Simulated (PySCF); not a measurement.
# C5H4F2: core binding energies at several levels of theory, part 3 of 4

PySCF 2.14.0. Atoms count from 0. Earlier steps stand in the parts before.

## (7) Core holes by ΔSCF: HF, X2C

Job settings and geometry (Å):

```
{"job": {"kind": "xps", "xc": "HF"}, "charge": 0, "multiplicity": 1}
C     -2.177718     0.068509     0.077730
C     -0.902628     0.408993    -0.086533
C      0.140725     1.344000    -0.422938
C      0.509821     0.128145    -0.064654
C      1.605277    -0.825110     0.224573
F      2.796769    -0.294074    -0.109288
F      1.428501    -1.957816    -0.484841
H     -2.449870    -0.937800     0.399823
H     -2.974950     0.788353    -0.114561
H      0.443163     2.342043    -0.733112
H      1.623881    -1.088358     1.298577
```

With the program's defaults for keys left out, this is: delta-SCF UKS HF, pcX-2 on the ionised atom, pcseg-1 elsewhere, spin-free X2C.

The program printed:

```text
ground state, core basis on atom 0 (C), 149 functions
  cycle   1  E = -390.39547448  |g| = 8.14e-01
  cycle   2  E = -390.52224901  |g| = 4.72e-01
  cycle   3  E = -390.56442317  |g| = 8.27e-02
  cycle   4  E = -390.56652775  |g| = 2.55e-02
  cycle   5  E = -390.56672852  |g| = 5.68e-03
  cycle   6  E = -390.56674132  |g| = 2.31e-03
  cycle   7  E = -390.56674430  |g| = 6.95e-04
  cycle   8  E = -390.56674465  |g| = 1.78e-04
  E(ground) = -390.56674465 Eh
hole in C 1s of atom 0
  cycle   1  E = -379.35577454  |g| = 1.49e+00
  cycle   2  E = -379.68671260  |g| = 8.43e-01
  cycle   3  E = -379.92549640  |g| = 1.19e-01
  cycle   4  E = -379.93256412  |g| = 3.21e-02
  cycle   5  E = -379.93347349  |g| = 1.79e-02
  cycle   6  E = -379.93407053  |g| = 9.75e-03
  cycle   7  E = -379.93427204  |g| = 5.36e-03
  cycle   8  E = -379.93435997  |g| = 2.75e-03
  cycle   9  E = -379.93438619  |g| = 1.03e-03
  cycle  10  E = -379.93438916  |g| = 4.33e-04
  E(ion) = -379.93438916 Eh   <S^2> = 0.7990   hole on atom = 1.000   binding energy = 289.321 eV
ground state, core basis on atom 1 (C), 149 functions
  cycle   1  E = -390.57175724  |g| = 3.16e-02
  cycle   2  E = -390.57189857  |g| = 7.74e-03
  cycle   3  E = -390.57191159  |g| = 3.93e-03
  cycle   4  E = -390.57191544  |g| = 4.34e-04
  E(ground) = -390.57191544 Eh
hole in C 1s of atom 1
  cycle   1  E = -379.27948354  |g| = 1.50e+00
  cycle   2  E = -379.54393895  |g| = 9.56e-01
  cycle   3  E = -379.84368186  |g| = 1.39e-01
  cycle   4  E = -379.85348717  |g| = 3.89e-02
  cycle   5  E = -379.85519905  |g| = 2.60e-02
  cycle   6  E = -379.85712493  |g| = 2.27e-02
  cycle   7  E = -379.85930516  |g| = 2.11e-02
  cycle   8  E = -379.86197866  |g| = 1.94e-02
  cycle   9  E = -379.86663880  |g| = 1.02e-02
  cycle  10  E = -379.86660173  |g| = 6.34e-03
  cycle  11  E = -379.86684961  |g| = 1.16e-03
  cycle  12  E = -379.86685105  |g| = 9.50e-04
  cycle  13  E = -379.86685417  |g| = 5.45e-04
  cycle  14  E = -379.86685546  |g| = 4.50e-04
  E(ion) = -379.86685546 Eh   <S^2> = 1.1900   hole on atom = 1.000   binding energy = 291.300 eV
ground state, core basis on atom 2 (C), 149 functions
  cycle   1  E = -390.56996859  |g| = 2.96e-02
  cycle   2  E = -390.57007615  |g| = 7.01e-03
  cycle   3  E = -390.57008686  |g| = 3.44e-03
  cycle   4  E = -390.57008975  |g| = 4.65e-04
  E(ground) = -390.57008975 Eh
hole in C 1s of atom 2
  cycle   1  E = -379.26674237  |g| = 1.50e+00
  cycle   2  E = -379.51057828  |g| = 9.85e-01
  cycle   3  E = -379.83656487  |g| = 1.59e-01
  cycle   4  E = -379.84935433  |g| = 4.47e-02
  cycle   5  E = -379.85120373  |g| = 2.58e-02
  cycle   6  E = -379.85295829  |g| = 2.07e-02
  cycle   7  E = -379.85461847  |g| = 1.81e-02
  cycle   8  E = -379.85650576  |g| = 1.68e-02
  cycle   9  E = -379.85899740  |g| = 1.48e-02
  cycle  10  E = -379.86134125  |g| = 1.15e-02
  cycle  11  E = -379.86241045  |g| = 8.76e-03
  cycle  12  E = -379.86305526  |g| = 4.15e-03
  cycle  13  E = -379.86316917  |g| = 2.12e-03
  cycle  14  E = -379.86318786  |g| = 8.82e-04
  cycle  15  E = -379.86319141  |g| = 4.68e-04
  E(ion) = -379.86319141 Eh   <S^2> = 1.2989   hole on atom = 1.000   binding energy = 291.350 eV
ground state, core basis on atom 3 (C), 149 functions
  cycle   1  E = -390.57299722  |g| = 3.24e-02
  cycle   2  E = -390.57315048  |g| = 9.20e-03
  cycle   3  E = -390.57316695  |g| = 4.85e-03
  cycle   4  E = -390.57317269  |g| = 4.86e-04
  E(ground) = -390.57317269 Eh
hole in C 1s of atom 3
  cycle   1  E = -379.27320159  |g| = 1.51e+00
  cycle   2  E = -379.49918014  |g| = 1.01e+00
  cycle   3  E = -379.84077440  |g| = 1.68e-01
  cycle   4  E = -379.85447690  |g| = 4.78e-02
  cycle   5  E = -379.85632620  |g| = 2.58e-02
  cycle   6  E = -379.85790038  |g| = 1.98e-02
  cycle   7  E = -379.85944351  |g| = 1.69e-02
  cycle   8  E = -379.86106294  |g| = 1.57e-02
  cycle   9  E = -379.86293010  |g| = 1.44e-02
  cycle  10  E = -379.86507262  |g| = 1.20e-02
  cycle  11  E = -379.86669543  |g| = 8.22e-03
  cycle  12  E = -379.86725578  |g| = 3.93e-03
  cycle  13  E = -379.86734836  |g| = 1.72e-03
  cycle  14  E = -379.86736125  |g| = 7.53e-04
  cycle  15  E = -379.86736101  |g| = 6.09e-04
  cycle  16  E = -379.86736312  |g| = 2.62e-04
  E(ion) = -379.86736312 Eh   <S^2> = 1.2798   hole on atom = 1.000   binding energy = 291.320 eV
ground state, core basis on atom 4 (C), 149 functions
  cycle   1  E = -390.57617539  |g| = 3.94e-02
  cycle   2  E = -390.57639401  |g| = 1.01e-02
  cycle   3  E = -390.57641348  |g| = 4.30e-03
  cycle   4  E = -390.57641758  |g| = 7.28e-04
  cycle   5  E = -390.57641779  |g| = 2.53e-04
  E(ground) = -390.57641779 Eh
hole in C 1s of atom 4
  cycle   1  E = -379.12768500  |g| = 1.48e+00
  cycle   2  E = -379.38882830  |g| = 9.13e-01
  cycle   3  E = -379.64765259  |g| = 1.98e-01
  cycle   4  E = -379.66304798  |g| = 5.33e-02
  cycle   5  E = -379.66468698  |g| = 2.18e-02
  cycle   6  E = -379.66542655  |g| = 1.45e-02
  cycle   7  E = -379.66588440  |g| = 9.27e-03
  cycle   8  E = -379.66614069  |g| = 4.76e-03
  cycle   9  E = -379.66623051  |g| = 3.03e-03
  cycle  10  E = -379.66626569  |g| = 2.70e-03
[... 30 cycles left out ...]
  cycle  41  E = -379.66662394  |g| = 1.18e-02
  cycle  42  E = -379.66656083  |g| = 9.33e-03
  cycle  43  E = -379.66648587  |g| = 9.51e-03
  cycle  44  E = -379.66574006  |g| = 1.72e-03
  cycle  45  E = -379.66543014  |g| = 3.23e-03
  cycle  46  E = -379.66540784  |g| = 3.16e-03
  cycle  47  E = -379.66534827  |g| = 3.60e-03
  cycle  48  E = -379.66547994  |g| = 3.87e-03
  cycle  49  E = -379.66571770  |g| = 3.14e-03
  cycle  50  E = -379.66556333  |g| = 3.04e-03
hole again with damping 0.5
  cycle   1  E = -379.12768500  |g| = 1.48e+00
  cycle   2  E = -379.38882830  |g| = 9.13e-01
  cycle   3  E = -379.65876303  |g| = 9.99e-02
  cycle   4  E = -379.66223788  |g| = 5.24e-02
  cycle   5  E = -379.66349154  |g| = 3.56e-02
  cycle   6  E = -379.66475450  |g| = 2.06e-02
  cycle   7  E = -379.66547413  |g| = 1.39e-02
  cycle   8  E = -379.66598035  |g| = 7.62e-03
  cycle   9  E = -379.66619531  |g| = 3.77e-03
  cycle  10  E = -379.66624357  |g| = 2.93e-03
[... 60 cycles left out ...]
  cycle  71  E = -379.66629377  |g| = 7.78e-03
  cycle  72  E = -379.66592868  |g| = 4.55e-03
  cycle  73  E = -379.66585795  |g| = 4.15e-03
  cycle  74  E = -379.66600047  |g| = 5.25e-03
  cycle  75  E = -379.66596509  |g| = 4.39e-03
  cycle  76  E = -379.66528010  |g| = 4.38e-03
  cycle  77  E = -379.66572418  |g| = 3.36e-03
  cycle  78  E = -379.66563353  |g| = 2.59e-03
  cycle  79  E = -379.66551349  |g| = 3.02e-03
  cycle  80  E = -379.66539660  |g| = 3.41e-03
hole again, all orbitals by overlap
  cycle   1  E = -379.12768500  |g| = 1.48e+00
  cycle   2  E = -379.38882830  |g| = 9.13e-01
  cycle   3  E = -379.65876303  |g| = 9.99e-02
  cycle   4  E = -379.66223788  |g| = 5.24e-02
  cycle   5  E = -379.66349154  |g| = 3.56e-02
  cycle   6  E = -379.66475450  |g| = 2.06e-02
  cycle   7  E = -379.66547413  |g| = 1.39e-02
  cycle   8  E = -379.66598035  |g| = 7.62e-03
  cycle   9  E = -379.66619531  |g| = 3.77e-03
  cycle  10  E = -379.66624357  |g| = 2.93e-03
[... 60 cycles left out ...]
  cycle  71  E = -379.66629377  |g| = 7.78e-03
  cycle  72  E = -379.66592868  |g| = 4.55e-03
  cycle  73  E = -379.66585795  |g| = 4.15e-03
  cycle  74  E = -379.66600047  |g| = 5.25e-03
  cycle  75  E = -379.66596509  |g| = 4.39e-03
  cycle  76  E = -379.66528010  |g| = 4.38e-03
  cycle  77  E = -379.66572418  |g| = 3.36e-03
  cycle  78  E = -379.66563353  |g| = 2.59e-03
  cycle  79  E = -379.66551349  |g| = 3.02e-03
  cycle  80  E = -379.66539660  |g| = 3.41e-03
  E(ion) = -379.66539660 Eh   <S^2> = 0.9111   hole on atom = 1.000   binding energy = 296.904 eV
ground state, core basis on atom 5 (F), 149 functions
  cycle   1  E = -390.62044352  |g| = 3.98e-02
  cycle   2  E = -390.62054338  |g| = 9.30e-03
  cycle   3  E = -390.62055456  |g| = 5.08e-03
  cycle   4  E = -390.62055857  |g| = 6.86e-04
  cycle   5  E = -390.62055882  |g| = 2.24e-04
  E(ground) = -390.62055882 Eh
hole in F 1s of atom 5
  cycle   1  E = -364.26701392  |g| = 2.56e+00
  cycle   2  E = -364.93225634  |g| = 1.16e+00
  cycle   3  E = -365.15450116  |g| = 9.05e-02
  cycle   4  E = -365.15679450  |g| = 2.63e-02
  cycle   5  E = -365.15713422  |g| = 1.32e-02
  cycle   6  E = -365.15726676  |g| = 3.72e-03
  cycle   7  E = -365.15728246  |g| = 1.16e-03
  cycle   8  E = -365.15728425  |g| = 6.04e-04
  cycle   9  E = -365.15728469  |g| = 2.23e-04
  E(ion) = -365.15728469 Eh   <S^2> = 0.7615   hole on atom = 1.000   binding energy = 692.891 eV
```

It took 2.3 min on 1 thread of Arm Neoverse N1, shared host; peak memory 0.56 GiB.

**What went wrong.** The run did not converge. Numbers from the part that failed are no properties of the molecule.

## (8) Core holes by ΔSCF: SCAN, X2C

Same as in step 7 but for these lines:

```diff
@@ -1,2 +1,2 @@
-{"job": {"kind": "xps", "xc": "HF"}, "charge": 0, "multiplicity": 1}
+{"job": {"kind": "xps", "basis": "pcX-1"}, "charge": 0, "multiplicity": 1}
 C     -2.177718     0.068509     0.077730
```

Level: delta-SCF UKS SCAN, pcX-1 on the ionised atom, pcseg-1 elsewhere, spin-free X2C.

The program printed:

```text
ground state, core basis on atom 0 (C), 128 functions
  cycle   1  E = -392.40961527  |g| = 7.13e-01
  cycle   2  E = -392.20017083  |g| = 1.24e+00
  cycle   3  E = -392.50173045  |g| = 2.06e-01
  cycle   4  E = -392.51224147  |g| = 7.34e-02
  cycle   5  E = -392.51341244  |g| = 2.72e-02
  cycle   6  E = -392.51359171  |g| = 7.96e-03
  cycle   7  E = -392.51360290  |g| = 4.71e-03
  cycle   8  E = -392.51360657  |g| = 1.07e-03
  cycle   9  E = -392.51360789  |g| = 4.05e-04
  E(ground) = -392.51637611 Eh
hole in C 1s of atom 0
  cycle   1  E = -381.29257975  |g| = 1.51e+00
  cycle   2  E = -380.53555449  |g| = 1.83e+00
  cycle   3  E = -381.75967630  |g| = 4.63e-01
  cycle   4  E = -381.82750969  |g| = 2.75e-01
  cycle   5  E = -381.86623319  |g| = 7.06e-02
  cycle   6  E = -381.86791884  |g| = 2.70e-02
  cycle   7  E = -381.86824162  |g| = 6.51e-03
  cycle   8  E = -381.86825925  |g| = 4.28e-03
  cycle   9  E = -381.86827224  |g| = 1.54e-03
  cycle  10  E = -381.86827441  |g| = 9.12e-04
  cycle  11  E = -381.86827488  |g| = 4.58e-04
  E(ion) = -381.87126871 Eh   <S^2> = 0.7735   hole on atom = 1.000   binding energy = 289.668 eV
ground state, core basis on atom 1 (C), 128 functions
  cycle   1  E = -392.51309392  |g| = 5.34e-02
  cycle   2  E = -392.51055884  |g| = 1.08e-01
  cycle   3  E = -392.51376874  |g| = 7.37e-03
  cycle   4  E = -392.51378185  |g| = 4.72e-03
  cycle   5  E = -392.51378541  |g| = 1.67e-03
  cycle   6  E = -392.51378615  |g| = 4.11e-04
  E(ground) = -392.51685500 Eh
hole in C 1s of atom 1
  cycle   1  E = -381.22452478  |g| = 1.51e+00
  cycle   2  E = -380.23222573  |g| = 2.03e+00
  cycle   3  E = -381.67604144  |g| = 5.18e-01
  cycle   4  E = -381.72271351  |g| = 3.64e-01
  cycle   5  E = -381.79346314  |g| = 1.16e-01
  cycle   6  E = -381.80095857  |g| = 3.07e-02
  cycle   7  E = -381.80157484  |g| = 1.77e-02
  cycle   8  E = -381.80190647  |g| = 1.00e-02
  cycle   9  E = -381.80217302  |g| = 8.30e-03
  cycle  10  E = -381.80226985  |g| = 6.57e-03
  cycle  11  E = -381.80232063  |g| = 1.99e-03
  cycle  12  E = -381.80233289  |g| = 6.18e-04
  cycle  13  E = -381.80233362  |g| = 3.86e-04
  E(ion) = -381.80427491 Eh   <S^2> = 0.8557   hole on atom = 1.000   binding energy = 291.504 eV
ground state, core basis on atom 2 (C), 128 functions
  cycle   1  E = -392.51357937  |g| = 4.47e-02
  cycle   2  E = -392.51221710  |g| = 8.50e-02
  cycle   3  E = -392.51399864  |g| = 1.21e-02
  cycle   4  E = -392.51402856  |g| = 5.97e-03
  cycle   5  E = -392.51403646  |g| = 1.42e-03
  cycle   6  E = -392.51403749  |g| = 4.23e-04
  E(ground) = -392.51706604 Eh
hole in C 1s of atom 2
  cycle   1  E = -381.20844359  |g| = 1.51e+00
  cycle   2  E = -379.82238290  |g| = 2.14e+00
  cycle   3  E = -381.55064806  |g| = 6.64e-01
  cycle   4  E = -381.65272169  |g| = 4.59e-01
  cycle   5  E = -381.78570188  |g| = 1.27e-01
  cycle   6  E = -381.79314719  |g| = 6.59e-02
  cycle   7  E = -381.79545513  |g| = 1.70e-02
  cycle   8  E = -381.79575151  |g| = 1.05e-02
  cycle   9  E = -381.79600392  |g| = 7.80e-03
  cycle  10  E = -381.79623021  |g| = 5.60e-03
  cycle  11  E = -381.79634248  |g| = 3.39e-03
  cycle  12  E = -381.79638015  |g| = 2.57e-03
  cycle  13  E = -381.79639095  |g| = 1.43e-03
  cycle  14  E = -381.79639514  |g| = 7.86e-04
  cycle  15  E = -381.79639677  |g| = 5.11e-04
  cycle  16  E = -381.79639647  |g| = 3.04e-04
  E(ion) = -381.79908796 Eh   <S^2> = 0.9461   hole on atom = 1.000   binding energy = 291.651 eV
ground state, core basis on atom 3 (C), 128 functions
  cycle   1  E = -392.51357053  |g| = 5.75e-02
  cycle   2  E = -392.51026233  |g| = 1.26e-01
  cycle   3  E = -392.51432170  |g| = 8.17e-03
  cycle   4  E = -392.51433539  |g| = 5.36e-03
  cycle   5  E = -392.51433946  |g| = 1.76e-03
  cycle   6  E = -392.51433827  |g| = 6.18e-04
  cycle   7  E = -392.51434068  |g| = 2.42e-04
  E(ground) = -392.51788308 Eh
hole in C 1s of atom 3
  cycle   1  E = -381.21004837  |g| = 1.52e+00
  cycle   2  E = -379.64913592  |g| = 2.26e+00
  cycle   3  E = -381.54625684  |g| = 6.87e-01
  cycle   4  E = -381.66069720  |g| = 4.52e-01
  cycle   5  E = -381.78506402  |g| = 1.24e-01
  cycle   6  E = -381.79265560  |g| = 6.56e-02
  cycle   7  E = -381.79473702  |g| = 1.59e-02
  cycle   8  E = -381.79506147  |g| = 1.01e-02
  cycle   9  E = -381.79534148  |g| = 8.41e-03
  cycle  10  E = -381.79552729  |g| = 4.99e-03
  cycle  11  E = -381.79563999  |g| = 3.51e-03
  cycle  12  E = -381.79567374  |g| = 1.95e-03
  cycle  13  E = -381.79568096  |g| = 1.69e-03
  cycle  14  E = -381.79568624  |g| = 7.59e-04
  cycle  15  E = -381.79568593  |g| = 3.64e-04
  E(ion) = -381.79858681 Eh   <S^2> = 0.9359   hole on atom = 1.000   binding energy = 291.687 eV
ground state, core basis on atom 4 (C), 128 functions
  cycle   1  E = -392.51172563  |g| = 4.29e-02
  cycle   2  E = -392.51104975  |g| = 6.71e-02
  cycle   3  E = -392.51205320  |g| = 1.39e-02
  cycle   4  E = -392.51209426  |g| = 6.07e-03
  cycle   5  E = -392.51210306  |g| = 2.06e-03
  cycle   6  E = -392.51210438  |g| = 1.79e-04
  E(ground) = -392.51395996 Eh
hole in C 1s of atom 4
  cycle   1  E = -381.07624967  |g| = 1.50e+00
  cycle   2  E = -373.52237168  |g| = 3.60e+00
  cycle   3  E = -381.00471738  |g| = 1.09e+00
  cycle   4  E = -381.52265750  |g| = 5.10e-01
  cycle   5  E = -381.60703393  |g| = 1.74e-01
  cycle   6  E = -381.61341644  |g| = 1.18e-01
  cycle   7  E = -381.62093443  |g| = 2.85e-02
  cycle   8  E = -381.62127281  |g| = 1.13e-02
  cycle   9  E = -381.62131949  |g| = 6.98e-03
  cycle  10  E = -381.62134456  |g| = 2.16e-03
  cycle  11  E = -381.62134862  |g| = 1.42e-03
  cycle  12  E = -381.62135004  |g| = 7.68e-04
  cycle  13  E = -381.62135162  |g| = 4.70e-04
  E(ion) = -381.62492777 Eh   <S^2> = 0.7738   hole on atom = 1.000   binding energy = 296.306 eV
ground state, core basis on atom 5 (F), 128 functions
  cycle   1  E = -392.51027429  |g| = 4.36e-02
  cycle   2  E = -392.51005068  |g| = 4.71e-02
  cycle   3  E = -392.51046660  |g| = 1.75e-02
  cycle   4  E = -392.51051052  |g| = 8.79e-03
  cycle   5  E = -392.51052872  |g| = 2.32e-03
  cycle   6  E = -392.51053062  |g| = 2.34e-04
  E(ground) = -392.51520611 Eh
hole in F 1s of atom 5
  cycle   1  E = -366.13664026  |g| = 2.57e+00
  cycle   2  E = -364.47406057  |g| = 2.57e+00
  cycle   3  E = -366.11084064  |g| = 1.26e+00
  cycle   4  E = -366.92016126  |g| = 4.60e-01
  cycle   5  E = -366.95721268  |g| = 3.11e-01
  cycle   6  E = -367.00508158  |g| = 1.13e-01
  cycle   7  E = -367.01125412  |g| = 3.11e-02
  cycle   8  E = -367.01167102  |g| = 8.97e-03
  cycle   9  E = -367.01169827  |g| = 5.28e-03
  cycle  10  E = -367.01170962  |g| = 1.07e-03
  cycle  11  E = -367.01170894  |g| = 8.25e-04
  cycle  12  E = -367.01170983  |g| = 2.47e-04
  E(ion) = -367.02252082 Eh   <S^2> = 0.7568   hole on atom = 1.000   binding energy = 693.691 eV
```

Wall time 56 s (1 thread of Arm Neoverse N1, shared host); peak memory 0.56 GiB.

Binding energies by hole, beside the orbital energy of the ground state; the difference holds orbital relaxation and, for a density functional, its self-interaction error:

| hole | stands for | environment | ΔSCF (eV) | −ε (eV) | ⟨S²⟩ |
| --- | --- | --- | --- | --- | --- |
| C1s on C0 | C0 | terminal =CH2 carbon | 289.67 | 273.0 | 0.773 |
| C1s on C1 | C1 | fully substituted alkene carbon | 291.50 (doubtful) | 274.8 | 0.856 |
| C1s on C2 | C2 | alkene CH | 291.65 (doubtful) | 275.3 | 0.946 |
| C1s on C3 | C3 | fully substituted alkene carbon | 291.69 (doubtful) | 275.2 | 0.936 |
| C1s on C4 | C4 | allylic sp3 CH bonded to 2 F | 296.31 | 278.8 | 0.774 |
| F1s on F5 | F5, F6 | fluorine of a CF2 group | 693.69 | 667.2 | 0.757 |

Each hole run stands for the others of its class of like atoms.

Doubtful: the ion did not converge, its hole moved, or its ⟨S²⟩ is well above 0.75.

(Continued in part 4 of 4.)
